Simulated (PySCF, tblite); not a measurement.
# C4H10AsN: geometry, infrared bands and NMR shifts

What infrared bands and NMR shifts should C4H10AsN (`N[C@@H]1CC[AsH]C1`) show?

Programs: tblite 0.8.0 and PySCF 2.14.0, with density-fitted response routines of our own. Each step states its level of theory. These are calculated values for one molecule in the gas phase, unless marked as measured. Atoms count from 0, in the outputs and in this text.

### Step 1. Starting geometry

16 atoms, charge 0, multiplicity 1; geometry from: force field or distance geometry start.

Bonds of the start (Å): N0–C1 1.45, C1–C2 1.50, C2–C3 1.50, C3–As4 1.98, As4–C5 1.99, C5–C1 1.49, N0–H6 1.06, N0–H7 1.06, C1–H8 1.10, C2–H9 1.10, C2–H10 1.12, C3–H11 1.11, C3–H12 1.11, As4–H13 1.56, C5–H14 1.11, C5–H15 1.09.

### Step 2. Geometry optimisation with GFN2-xTB

What the job is given:

```
{"job": {"kind": "relax", "xc": "GFN2-xTB", "basis": "xTB"}, "charge": 0, "multiplicity": 1}
N     -0.981500     0.063200     1.269600
C     -0.828900     0.251600    -0.157600
C     -0.186500    -0.997200    -0.690500
C      1.167100    -1.165800    -0.070000
As     1.797300     0.703700    -0.169500
C     -0.014500     1.443500    -0.541100
H     -1.748500    -0.654600     1.374900
H     -1.374800     0.950300     1.685800
H     -1.842700     0.395200    -0.570000
H     -0.148500    -0.939300    -1.784800
H     -0.820600    -1.853700    -0.336600
H      1.127100    -1.493500     0.990700
H      1.831500    -1.812100    -0.679200
H      2.331400     1.153300     1.228000
H     -0.215100     2.357800     0.050400
H     -0.100300     1.606600    -1.611500
```

Command:

```console
OMP_NUM_THREADS=1 python probes_run.py task.json out
```

This one command runs all jobs of the session in turn.

Output:

```text
step      E/eV     max force
  0    -514.45969    2.563
  1    -514.73533    1.847
  2    -514.90715    0.878
  3    -515.01663    0.655
  4    -515.06173    0.558
  5    -515.08718    0.480
  6    -515.11873    0.417
  7    -515.14947    0.433
  8    -515.17251    0.339
  9    -515.18574    0.277
 10    -515.19358    0.255
 11    -515.20013    0.206
 12    -515.20622    0.211
 13    -515.21206    0.227
 14    -515.21774    0.177
 15    -515.22215    0.146
 16    -515.22477    0.113
 17    -515.22650    0.120
 18    -515.22820    0.112
 19    -515.22998    0.106
 20    -515.23187    0.105
 21    -515.23407    0.139
 22    -515.23680    0.146
 23    -515.23979    0.135
 24    -515.24244    0.112
 25    -515.24451    0.131
 26    -515.24630    0.117
 27    -515.24834    0.134
 28    -515.25058    0.120
 29    -515.25255    0.127
 30    -515.25425    0.121
 31    -515.25599    0.107
 32    -515.25814    0.146
 33    -515.26059    0.137
 34    -515.26282    0.113
 35    -515.26461    0.110
 36    -515.26623    0.108
 37    -515.26793    0.124
 38    -515.26946    0.092
 39    -515.27047    0.076
 40    -515.27112    0.093
 41    -515.27162    0.069
 42    -515.27198    0.040
 43    -515.27219    0.033
 44    -515.27233    0.031
 45    -515.27246    0.036
 46    -515.27259    0.027
 47    -515.27271    0.028
 48    -515.27282    0.025
 49    -515.27296    0.037
 50    -515.27318    0.041
 51    -515.27343    0.034
 52    -515.27363    0.030
 53    -515.27379    0.035
 54    -515.27396    0.041
 55    -515.27418    0.038
 56    -515.27444    0.039
 57    -515.27467    0.035
 58    -515.27486    0.034
 59    -515.27499    0.026
 60    -515.27508    0.023
 61    -515.27513    0.014
 62    -515.27516    0.011
 63    -515.27518    0.009
```

Along the way: (not every step is listed)

| step | energy from step 0 (eV) | largest force (eV/Å) |
| --- | --- | --- |
| 0 | 0.0000 | 2.5631 |
| 1 | -0.2756 | 1.8465 |
| 2 | -0.4475 | 0.8782 |
| 3 | -0.5569 | 0.6552 |
| 4 | -0.6020 | 0.5579 |
| 5 | -0.6275 | 0.4801 |
| 6 | -0.6590 | 0.4167 |
| 7 | -0.6898 | 0.4333 |
| 8 | -0.7128 | 0.3393 |
| 13 | -0.7524 | 0.2270 |
| 18 | -0.7685 | 0.1117 |
| 23 | -0.7801 | 0.1345 |
| 28 | -0.7909 | 0.1204 |
| 33 | -0.8009 | 0.1368 |
| 38 | -0.8098 | 0.0922 |
| 43 | -0.8125 | 0.0327 |
| 48 | -0.8131 | 0.0248 |
| 53 | -0.8141 | 0.0352 |
| 58 | -0.8152 | 0.0345 |
| 59 | -0.8153 | 0.0262 |
| 60 | -0.8154 | 0.0233 |
| 61 | -0.8154 | 0.0136 |
| 62 | -0.8155 | 0.0106 |
| 63 | -0.8155 | 0.0086 |

Close pairs (by a distance rule), those that changed most:

```
   bond  before (Å)  after (Å)  change (Å)
As4–H13       1.562      1.502      -0.060
  N0–H7       1.056      1.015      -0.041
  N0–H6       1.056      1.015      -0.041
 C2–H10       1.123      1.093      -0.030
  C2–C3       1.499      1.527      +0.029
  C1–C5       1.494      1.522      +0.028
  C1–C2       1.502      1.527      +0.025
 C3–H11       1.111      1.090      -0.021
```

The end geometry stands in the next job.

### Step 3. Vibrational analysis with GFN2-xTB

What the job is given:

```
{"job": {"kind": "ir", "xc": "GFN2-xTB", "basis": "xTB"}, "charge": 0, "multiplicity": 1}
N     -0.901268     0.203592     1.301124
C     -0.859722     0.259667    -0.152325
C     -0.228452    -1.029175    -0.673269
C      1.207623    -1.097845    -0.158519
As     1.881409     0.773362    -0.035008
C      0.074507     1.389124    -0.561925
H     -1.478922    -0.571917     1.608957
H     -1.308140     1.056032     1.672314
H     -1.864571     0.394613    -0.599223
H     -0.238262    -1.000024    -1.765885
H     -0.806726    -1.899949    -0.355026
H      1.242750    -1.554198     0.830582
H      1.826910    -1.700839    -0.827633
H      1.606952     0.916407     1.434785
H     -0.195154     2.333283    -0.085170
H      0.033468     1.536810    -1.645188
```

Output:

```text
mode    cm-1     km/mol
  1     125.7      0.25
  2     178.5      4.91
  3     280.0     41.28
  4     323.2      4.04
  5     378.1      1.90
  6     420.6      9.99
  7     526.7     45.67
  8     601.4     23.36
  9     643.6      3.79
 10     673.5      0.45
 11     717.7     10.86
 12     824.8     33.66
 13     850.7     31.55
 14     884.4      2.79
 15     927.9     21.71
 16     980.2     33.12
 17     997.2     61.42
 18    1041.5      9.44
 19    1059.0      1.00
 20    1076.1      2.29
 21    1122.1      7.00
 22    1175.7      4.09
 23    1199.1     10.21
 24    1220.8      6.42
 25    1247.2      5.77
 26    1315.1      7.25
 27    1323.2     14.35
 28    1337.9     30.68
 29    1448.7      0.66
 30    1454.0      0.15
 31    1489.0      1.75
 32    1562.9     34.70
 33    1931.9    680.08
 34    2759.0    175.97
 35    2929.1     49.03
 36    2938.5     36.36
 37    2952.6     78.79
 38    2960.0     46.19
 39    2966.4     74.56
 40    2979.6     40.63
 41    3383.6      9.23
 42    3409.4      8.05
```

Which atoms move in the most intense modes:

```csv
cm⁻¹,km/mol,atoms
527,45.7,"C5 29 %, C3 21 %, As4 17 %, C1 11 %"
997,61.4,"C1 19 %, H7 17 %, N0 14 %, H15 13 %"
1932,680.1,H13 99 %
2759,176.0,H8 93 %
2929,49.0,H15 84 %
2953,78.8,"H10 55 %, H9 23 %, H12 12 %"
2960,46.2,H14 87 %
2966,74.6,"H9 58 %, H10 32 %"
```

### Step 4. NMR shieldings: PBE0/pcSseg-1

Settings changed since step 3:

```diff
@@ -1,2 +1,2 @@
-{"job": {"kind": "ir", "xc": "GFN2-xTB", "basis": "xTB"}, "charge": 0, "multiplicity": 1}
+{"job": {"kind": "nmr", "xc": "PBE0", "basis": "pcSseg-1"}, "charge": 0, "multiplicity": 1}
 N     -0.901268     0.203592     1.301124
```

Level: GIAO PBE0/pcSseg-1 NMR shielding, non-relativistic, gas phase.

Output:

```text
coarse grid: 57896 points
cycle   1  E = -2448.2131641736  dE = -2.039e-01  |g| = 7.966e-01  |ddm| = 3.642e+00
cycle   2  E = -2448.1796597918  dE =  3.350e-02  |g| = 7.572e-01  |ddm| = 9.866e-01
cycle   3  E = -2448.2690797341  dE = -8.942e-02  |g| = 1.611e-01  |ddm| = 7.102e-01
cycle   4  E = -2448.2753538412  dE = -6.274e-03  |g| = 3.341e-02  |ddm| = 1.794e-01
cycle   5  E = -2448.2755581421  dE = -2.043e-04  |g| = 6.838e-03  |ddm| = 2.959e-02
cycle   6  E = -2448.2755680772  dE = -9.935e-06  |g| = 1.863e-03  |ddm| = 8.080e-03
final grid: 122624 points
cycle   7  E = -2448.2755670640  dE =  4.150e-07  |g| = 2.377e-03  |ddm| = 4.102e-03
cycle   8  E = -2448.2755660826  dE =  9.814e-07  |g| = 3.205e-03  |ddm| = 4.813e-03
cycle   9  E = -2448.2755682502  dE = -2.168e-06  |g| = 1.406e-04  |ddm| = 2.769e-03
cycle  10  E = -2448.2755682547  dE = -4.440e-09  |g| = 2.978e-05  |ddm| = 1.830e-04
cycle  11  E = -2448.2755682548  dE = -1.492e-10  |g| = 2.395e-06  |ddm| = 2.201e-05
converged SCF energy = -2448.2755682548

GIAO shielding tensors (ppm)
atom      isotropic    diamagn.    paramagn.     s11        s22        s33       span
  0 N      213.891     314.846    -100.955    165.719    231.452    244.501     78.782
  1 C      128.529     244.927    -116.398    118.608    125.345    141.632     23.024
  2 C      146.742     246.587     -99.844    120.632    147.745    171.850     51.219
  3 C      167.725     245.621     -77.896    135.312    178.164    189.699     54.386
  4 As    1549.328    2872.540   -1323.212   1288.168   1564.880   1794.937    506.769
  5 C      152.041     247.379     -95.337    127.257    149.028    179.838     52.581
  6 H       31.325      31.933      -0.608     23.736     28.577     41.663     17.927
  7 H       31.386      31.777      -0.391     23.744     28.756     41.658     17.914
  8 H       27.630      30.902      -3.272     22.809     25.255     34.826     12.017
  9 H       30.475      30.846      -0.371     25.556     27.494     38.376     12.821
 10 H       29.817      30.569      -0.752     24.690     27.443     37.318     12.629
 11 H       29.486      29.233       0.253     24.740     25.797     37.920     13.179
 12 H       30.032      28.782       1.250     23.632     27.919     38.546     14.914
 13 H       26.972      28.638      -1.666     19.822     23.506     37.587     17.765
 14 H       30.060      30.469      -0.409     25.167     27.325     37.688     12.521
 15 H       30.322      30.249       0.073     24.661     27.349     38.957     14.296
```

Run time: 36 s. Hardware: 1 thread of Intel Xeon Platinum 8259CL at 2.50GHz, shared host; peak memory 0.76 GiB.

Shifts follow as δ = σ(reference) − σ, with reference shieldings (ppm) from runs at the same level and on the same kind of geometry: 1H TMS 31.72, 13C TMS 186.9, 15N NH3 267.7, 75As AsH3 1989. The references are single molecules in the gas phase, so shifts against H2O, NH3, PH3, H3PO4 or CFCl3 are not on the usual liquid scales and can be off by tens of ppm. Shifts against hydride references such as AlH4− lie on their own scale. Atoms listed in one row are averaged.

| atoms | environment | σ (ppm) | δ (ppm) |
| --- | --- | --- | --- |
| C1 | sp3 CH bonded to N | 128.5 | 58.4 |
| C2 | sp3 CH2 in a ring | 146.7 | 40.2 |
| C5 | sp3 CH2 bonded to As | 152.0 | 34.9 |
| C3 | sp3 CH2 bonded to As | 167.7 | 19.2 |
| H13 | hydrogen on an arsenic bonded to 2 C, in a 5-membered ring | 26.97 | 4.75 |
| H8 | hydrogen on an sp3 CH bonded to N | 27.63 | 4.09 |
| H11 | hydrogen on an sp3 CH2 bonded to As | 29.49 | 2.23 |
| H10 | hydrogen on an sp3 CH2 in a ring | 29.82 | 1.90 |
| H12 | hydrogen on an sp3 CH2 bonded to As | 30.03 | 1.68 |
| H14 | hydrogen on an sp3 CH2 bonded to As | 30.06 | 1.66 |
| H15 | hydrogen on an sp3 CH2 bonded to As | 30.32 | 1.39 |
| H9 | hydrogen on an sp3 CH2 in a ring | 30.48 | 1.24 |
| H6, H7 | hydrogen on an amine nitrogen | 31.36 | 0.36 |
| N0 | amine nitrogen | 213.9 | 53.8 |
| As4 | arsenic bonded to 2 C, H, in a 5-membered ring | 1549 | 439 |

The run also stored atomic charges by several schemes (e):

```csv
atoms,Mulliken,IAO,Hirshfeld,ESP fit
N0,-0.39,-0.58,-0.22,-1.00
C1,-0.19,0.00,0.01,0.34
C2,-0.15,-0.26,-0.08,-0.28
C3,-0.34,-0.44,-0.12,0.30
As4,0.09,0.31,0.13,-0.34
C5,-0.30,-0.44,-0.13,0.05
```

Mayer bond orders: N0–C1 1.00, C1–C2 1.00, C2–C3 0.99, C3–As4 1.00, As4–C5 0.99, C5–C1 0.98.

Ring of atoms C1, C2, C3, As4, C5: NICS(0) -7.7, NICS(1) -4.9, NICS(1)zz -6.1 ppm (means of both faces).

### Step 5. Results

```
                                                              quantity                                                     value
                             strongest single infrared mode (GFN2-xTB)                                     1932 cm⁻¹, 680 km/mol
                                          zero-point energy (GFN2-xTB)                                             83.8 kcal/mol
                                13C shifts against TMS (PBE0/pcSseg-1)                                58.4, 40.2, 34.9, 19.2 ppm
1H shifts against TMS (PBE0/pcSseg-1, means over atoms taken as alike)  4.75, 4.09, 2.23, 1.90, 1.68, 1.66, 1.39, 1.24, 0.36 ppm
                                15N shifts against NH3 (PBE0/pcSseg-1)                                                  53.8 ppm
                              75As shifts against AsH3 (PBE0/pcSseg-1)                                                   439 ppm
```

**Reading.** Relaxing lowered the energy by 0.815 eV in 63 steps; the close pair that moved most is As4–H13, from 1.562 to 1.502 Å. All 42 modes are real, so the xTB geometry is a minimum. The strongest single mode, at 1932 cm⁻¹, moves mainly H13. GFN2-xTB is a fitted tight-binding method: band positions and strengths are rough. Its intensities can rank the bands wrongly. The most deshielded carbon is C1 (sp3 CH bonded to N), at 58.4 ppm: deshielded by the electronegative neighbour. At PBE0/pcSseg-1: The largest span, 507 ppm, is at As4, where the paramagnetic term is -1323 ppm. Spin-orbit coupling is left out, which matters for shieldings and couplings at and beside the heavy atoms.
